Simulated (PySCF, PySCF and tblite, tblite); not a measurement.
**C6H11OS+: a path driven as rotation about a bond, and NMR exchange**

How fast is rotation about a bond in C6H11OS+ (`C=C[C+](C)C[S@](C)=O`), and when do the exchanging lines merge?

Computed with tblite 0.8.0 (tight binding) and PySCF 2.14.0 (DFT, with response routines of our own); each step states its level. Atoms count from 0 throughout.

## 1. The molecule as given

19 atoms, charge 1, multiplicity 1; geometry from: force field or distance geometry start.

Bonds of the start (Å): C0–C1 1.33, C0–H8 1.09, C0–H9 1.09, C1–C2 1.46, C1–H10 1.09, C2–C3 1.50, C2–C4 1.49, C3–H11 1.08, C3–H12 1.11, C3–H13 1.10, C4–H14 1.09, C4–H15 1.09, C4–S5 1.83, C6–H16 1.09, C6–H17 1.09, C6–H18 1.08, S5–C6 1.81, S5–O7 1.51.

## 2. GFN2-xTB relaxation, start minimum

The job: settings as JSON, then the geometry in Å.

```
{"job": {"xc": "GFN2-xTB", "basis": "xTB", "kind": "relax"}, "charge": 1, "multiplicity": 1}
C     -2.984700    -0.997700     0.355600
C     -1.672900    -1.103000     0.200600
C     -0.678500    -0.156000     0.686100
C     -1.074900     1.082200     1.441300
C      0.756600    -0.348000     0.333700
S      1.221300     0.711000    -1.089400
C      2.909800     0.066700    -1.241700
O      1.345700     2.129700    -0.587800
H     -3.455300    -0.155200     0.855900
H     -3.660400    -1.761300    -0.031300
H     -1.291100    -1.985300    -0.315200
H     -1.591400     1.786100     0.800600
H     -1.736300     0.825500     2.298900
H     -0.191200     1.573800     1.867600
H      1.399000    -0.089700     1.178200
H      0.955400    -1.385200     0.060500
H      2.871300    -0.993600    -1.494100
H      3.446100     0.195400    -0.297100
H      3.421700     0.613700    -2.026400
```

The run is started by

```
$ OMP_NUM_THREADS=1 python ens_run.py task.json out
```

The driver reads the study from task.json and runs its stages one after another.

The program printed:

```text
step      E/eV     max force
  0    -686.86473    3.604
  1    -687.16645    1.777
  2    -687.26839    0.851
  3    -687.31069    0.390
  4    -687.32068    0.279
  5    -687.32700    0.223
  6    -687.33331    0.182
  7    -687.33633    0.108
  8    -687.33790    0.104
  9    -687.33903    0.089
 10    -687.34018    0.091
 11    -687.34125    0.078
 12    -687.34221    0.085
 13    -687.34309    0.073
 14    -687.34396    0.072
 15    -687.34492    0.102
 16    -687.34606    0.115
 17    -687.34749    0.104
 18    -687.34917    0.101
 19    -687.35075    0.109
 20    -687.35196    0.099
 21    -687.35294    0.102
 22    -687.35416    0.097
 23    -687.35595    0.128
 24    -687.35780    0.114
 25    -687.35894    0.072
 26    -687.35961    0.065
 27    -687.36012    0.060
 28    -687.36067    0.077
 29    -687.36131    0.074
 30    -687.36185    0.049
 31    -687.36231    0.057
 32    -687.36282    0.070
 33    -687.36348    0.076
 34    -687.36424    0.075
 35    -687.36503    0.074
 36    -687.36589    0.089
 37    -687.36690    0.097
 38    -687.36796    0.102
 39    -687.36883    0.067
 40    -687.36948    0.068
 41    -687.37013    0.066
 42    -687.37091    0.066
 43    -687.37170    0.066
 44    -687.37229    0.047
 45    -687.37266    0.081
 46    -687.37307    0.052
 47    -687.37355    0.047
 48    -687.37437    0.048
 49    -687.37469    0.045
 50    -687.37525    0.050
 51    -687.37576    0.064
 52    -687.37652    0.074
 53    -687.37736    0.074
 54    -687.37856    0.103
 55    -687.38036    0.131
 56    -687.38291    0.125
 57    -687.38528    0.091
 58    -687.38172    0.323
 59    -687.38759    0.084
 60    -687.38831    0.063
 61    -687.38965    0.064
 62    -687.39055    0.078
 63    -687.39140    0.084
 64    -687.39223    0.075
 65    -687.39300    0.064
 66    -687.39367    0.058
 67    -687.39430    0.059
 68    -687.39504    0.071
 69    -687.39575    0.083
 70    -687.39659    0.087
 71    -687.39751    0.090
 72    -687.39973    0.141
 73    -687.40145    0.171
 74    -687.40612    0.211
 75    -687.41029    0.249
 76    -687.41239    0.346
 77    -687.41831    0.142
 78    -687.42154    0.120
 79    -687.42892    0.265
 80    -687.43378    0.204
 81    -687.44037    0.174
 82    -687.44558    0.167
 83    -687.45279    0.283
 84    -687.45987    0.338
 85    -687.46604    0.193
 86    -687.47091    0.127
 87    -687.47372    0.163
 88    -687.48255    0.220
 89    -687.48725    0.164
 90    -687.49067    0.171
 91    -687.49339    0.161
 92    -687.49681    0.218
 93    -687.50091    0.172
 94    -687.50568    0.167
 95    -687.50946    0.203
 96    -687.51324    0.144
 97    -687.51624    0.119
 98    -687.51862    0.108
 99    -687.52079    0.109
100    -687.52279    0.094
101    -687.52406    0.076
102    -687.52489    0.067
103    -687.52571    0.072
104    -687.52681    0.074
105    -687.52804    0.092
106    -687.52911    0.089
107    -687.52995    0.067
108    -687.53075    0.076
109    -687.53141    0.064
110    -687.53188    0.048
111    -687.53223    0.043
112    -687.53253    0.040
113    -687.53282    0.038
114    -687.53317    0.051
115    -687.53359    0.061
116    -687.53411    0.056
117    -687.53471    0.062
118    -687.53535    0.054
119    -687.53594    0.066
120    -687.53657    0.072
121    -687.53721    0.056
122    -687.53783    0.051
123    -687.53832    0.045
124    -687.53872    0.041
125    -687.53907    0.048
126    -687.53951    0.046
127    -687.54004    0.053
128    -687.54060    0.065
129    -687.54112    0.062
130    -687.54164    0.048
131    -687.54216    0.047
132    -687.54270    0.053
133    -687.54320    0.063
134    -687.54379    0.049
135    -687.54425    0.060
136    -687.54471    0.054
137    -687.54503    0.039
138    -687.54526    0.030
139    -687.54541    0.025
140    -687.54554    0.028
141    -687.54563    0.024
142    -687.54570    0.020
143    -687.54576    0.017
144    -687.54581    0.015
145    -687.54586    0.014
146    -687.54590    0.012
147    -687.54593    0.013
148    -687.54597    0.014
149    -687.54600    0.011
150    -687.54602    0.010
151    -687.54604    0.010
152    -687.54606    0.010
153    -687.54608    0.010
154    -687.54612    0.013
155    -687.54615    0.018
156    -687.54619    0.013
157    -687.54622    0.013
158    -687.54626    0.014
159    -687.54630    0.013
160    -687.54633    0.011
161    -687.54635    0.011
162    -687.54639    0.010
163    -687.54642    0.010
164    -687.54645    0.011
165    -687.54647    0.012
166    -687.54649    0.013
167    -687.54652    0.016
168    -687.54654    0.012
169    -687.54656    0.009
170    -687.54658    0.008
171    -687.54659    0.007
172    -687.54660    0.005
173    -687.54660    0.004
174    -687.54660    0.003
```

The energy fell by 0.682 eV, and the atoms moved 0.75 Å (root mean square).

## 3. Relaxed scan, rotation

The job: settings as JSON, then the geometry in Å.

```
{"job": {"xc": "GFN2-xTB", "basis": "xTB", "coordinate": [["t", [0, 1, 2, 3], 0.25], ["t", [0, 1, 2, 4], 0.25], ["t", [10, 1, 2, 3], 0.25], ["t", [10, 1, 2, 4], 0.25]], "kind": "drive"}, "charge": 1, "multiplicity": 1}
C     -3.113177    -0.741698     0.400599
C     -1.839135    -1.001940     0.068796
C     -0.693782    -0.333524     0.605076
C     -0.757076     0.949374     1.268723
C      0.610110    -0.813589     0.272736
S      1.221174     0.323560    -1.266794
C      2.976152     0.370169    -0.781221
O      0.687591     1.641204    -0.949359
H     -3.392625     0.004460     1.125790
H     -3.922278    -1.302254    -0.036436
H     -1.635823    -1.811170    -0.621247
H     -1.751687     1.283785     1.538016
H     -0.070131     1.047067     2.107160
H     -0.342161     1.654544     0.495158
H      1.373667    -0.607887     1.014525
H      0.664436    -1.824132    -0.117804
H      3.355319    -0.640577    -0.678556
H      3.106713     0.939097     0.133758
H      3.512906     0.872763    -1.582937
```

The program printed:

```text
point  coordinate     E/eV
  0     93.600     -687.53306
  1    108.500     -687.51411
  2    123.200     -687.46956
  3    138.100     -687.40441
  4    153.100     -687.32247
  5    168.400     -687.25969
  6    183.900     -687.24563
  7    199.300     -687.28760
  8    214.500     -687.36318
  9    229.400     -687.43901
 10    244.000     -687.48844
 11    258.900     -687.51167
```

The highest point is number 6, 6.6 kcal/mol above the first.

## 4. Nudged elastic band, leg 1

Changed since step 3:

```diff
@@ -1,2 +1,2 @@
-{"job": {"xc": "GFN2-xTB", "basis": "xTB", "coordinate": [["t", [0, 1, 2, 3], 0.25], ["t", [0, 1, 2, 4], 0.25], ["t", [10, 1, 2, 3], 0.25], ["t", [10, 1, 2, 4], 0.25]], "kind": "drive"}, "charge": 1, "multiplicity": 1}
+{"job": {"xc": "GFN2-xTB", "basis": "xTB", "kind": "neb"}, "charge": 1, "multiplicity": 1}
 C     -3.113177    -0.741698     0.400599
```

The program printed:

```text
image   E - E0 / eV
  0       0.0000
  1       0.0314
  2       0.1401
  3       0.2959
  4       0.2100
  5       0.0525
  6       0.0201
```

The highest point is number 3, 6.8 kcal/mol above the first.

## 5. Saddle search, leg 1

The job: settings as JSON, then the geometry in Å.

```
{"job": {"xc": "GFN2-xTB", "basis": "xTB", "kind": "saddle"}, "charge": 1, "multiplicity": 1}
C     -2.747129    -0.631840    -0.546977
C     -1.908063    -1.048597     0.384927
C     -0.629103    -0.444154     0.736865
C     -0.583145     0.761898     1.513238
C      0.569039    -0.898205     0.126257
S      0.918343     0.447687    -1.350299
C      2.720392     0.524107    -1.106849
O      0.401362     1.701172    -0.813336
H     -2.524529     0.213377    -1.177536
H     -3.683025    -1.131937    -0.721175
H     -2.140794    -1.924994     0.984151
H     -1.516214     1.031948     1.995236
H      0.263606     0.841110     2.191583
H     -0.352339     1.537056     0.714297
H      1.471527    -0.795227     0.718081
H      0.511493    -1.843660    -0.403420
H      3.142265    -0.474233    -1.150095
H      2.959857     1.018429    -0.170581
H      3.126459     1.116064    -1.924368
```

The program printed:

```text
step      E/eV     max force
  0    -687.25067   0.0599
  1    -687.24802   0.0880
  2    -687.24516   0.1838
  3    -687.24718   0.0403
  4    -687.24627   0.0589
  5    -687.24638   0.0046
  6    -687.24638   0.0000
lowest wavenumbers (cm-1): -162.9 58.5 69.4 176.8 198.7 234.8
```

Point group C1; 1 imaginary mode, 163i cm⁻¹, carried by H10, C0, H8, C1. Steps downhill from it reached both ends.

## 6. Shieldings, start: BP86/pcSseg-1

The job: settings as JSON, then the geometry in Å.

```
{"job": {"kind": "nmr", "xc": "BP86", "basis": "pcSseg-1", "pop": false}, "charge": 1, "multiplicity": 1}
C     -3.113177    -0.741698     0.400599
C     -1.839135    -1.001940     0.068796
C     -0.693782    -0.333524     0.605076
C     -0.757076     0.949374     1.268723
C      0.610110    -0.813589     0.272736
S      1.221174     0.323560    -1.266794
C      2.976152     0.370169    -0.781221
O      0.687591     1.641204    -0.949359
H     -3.392625     0.004460     1.125790
H     -3.922278    -1.302254    -0.036436
H     -1.635823    -1.811170    -0.621247
H     -1.751687     1.283785     1.538016
H     -0.070131     1.047067     2.107160
H     -0.342161     1.654544     0.495158
H      1.373667    -0.607887     1.014525
H      0.664436    -1.824132    -0.117804
H      3.355319    -0.640577    -0.678556
H      3.106713     0.939097     0.133758
H      3.512906     0.872763    -1.582937
```

The program printed:

```text
coarse grid: 16048 points
cycle   1  E = -708.0121191719  dE =  1.254e+00  |g| = 1.036e+00  |ddm| = 4.057e+00
cycle   2  E = -704.7685516567  dE =  3.244e+00  |g| = 3.330e+00  |ddm| = 4.047e+00
cycle   3  E = -707.9833961635  dE = -3.215e+00  |g| = 8.844e-01  |ddm| = 3.800e+00
cycle   4  E = -708.2077095333  dE = -2.243e-01  |g| = 2.848e-01  |ddm| = 1.300e+00
cycle   5  E = -708.2159959446  dE = -8.286e-03  |g| = 2.182e-01  |ddm| = 5.337e-01
cycle   6  E = -708.2306333089  dE = -1.464e-02  |g| = 7.273e-02  |ddm| = 2.857e-01
cycle   7  E = -708.2319743870  dE = -1.341e-03  |g| = 3.011e-02  |ddm| = 8.586e-02
cycle   8  E = -708.2322220919  dE = -2.477e-04  |g| = 1.060e-02  |ddm| = 4.010e-02
cycle   9  E = -708.2322489557  dE = -2.686e-05  |g| = 2.711e-03  |ddm| = 1.306e-02
cycle  10  E = -708.2322506374  dE = -1.682e-06  |g| = 1.100e-03  |ddm| = 3.809e-03
final grid: 149296 points
cycle  11  E = -708.3167533863  dE = -6.680e-05  |g| = 1.064e-02  |ddm| = 5.228e-02
cycle  12  E = -708.3164932361  dE =  2.602e-04  |g| = 3.412e-02  |ddm| = 3.961e-02
cycle  13  E = -708.3167634227  dE = -2.702e-04  |g| = 7.612e-03  |ddm| = 3.952e-02
cycle  14  E = -708.3167782750  dE = -1.485e-05  |g| = 1.250e-03  |ddm| = 7.223e-03
cycle  15  E = -708.3167786336  dE = -3.586e-07  |g| = 4.600e-04  |ddm| = 1.537e-03
cycle  16  E = -708.3167786972  dE = -6.366e-08  |g| = 1.801e-04  |ddm| = 7.926e-04
cycle  17  E = -708.3167787086  dE = -1.135e-08  |g| = 4.985e-05  |ddm| = 2.226e-04
cycle  18  E = -708.3167787092  dE = -5.707e-10  |g| = 2.368e-05  |ddm| = 7.010e-05
converged SCF energy = -708.3167787092

GIAO shielding tensors (ppm)
atom      isotropic    diamagn.    paramagn.     s11        s22        s33       span
  0 C       17.086     253.926    -236.840    -89.048    -27.395    167.700    256.748
  1 C       35.545     254.616    -219.071    -66.345     30.941    142.038    208.384
  2 C      -30.745     264.774    -295.518   -131.183   -114.952    153.900    285.083
  3 C      135.360     254.382    -119.022     92.514    147.161    166.405     73.890
  4 C       94.984     261.226    -166.243     45.529     98.261    141.162     95.633
  5 S       66.543    1056.402    -989.859    -31.140     55.041    175.728    206.869
  6 C      127.470     256.069    -128.599     97.374    101.019    184.018     86.644
  7 O        0.330     400.174    -399.844   -584.056    177.000    408.046    992.102
  8 H       23.619      30.682      -7.062     18.872     23.607     28.378      9.506
  9 H       24.205      26.633      -2.428     21.919     23.795     26.902      4.983
 10 H       24.314      32.051      -7.737     21.264     22.488     29.189      7.924
 11 H       27.411      31.774      -4.364     23.074     26.477     32.681      9.607
 12 H       28.996      30.892      -1.896     24.354     25.961     36.674     12.321
 13 H       28.768      30.884      -2.117     24.432     26.941     34.930     10.499
 14 H       28.221      35.101      -6.880     23.672     27.630     33.360      9.688
 15 H       26.277      33.598      -7.322     23.814     25.993     29.023      5.209
 16 H       28.588      29.624      -1.036     25.456     26.590     33.717      8.261
 17 H       29.016      30.852      -1.836     25.568     27.389     34.093      8.525
 18 H       28.216      26.897       1.319     25.309     25.668     33.670      8.360
```

Wall time 40 s (1 thread of INTEL XEON PLATINUM 8581C at 2.10GHz, shared host); peak memory 0.7 GiB.

Key values: HOMO -10.88 eV, LUMO -8.91 eV.

(Continued in part 2 of 3.)

Hardware for the timed runs behind this: one thread of Intel Xeon Platinum 8581C. The machines were shared with other jobs.
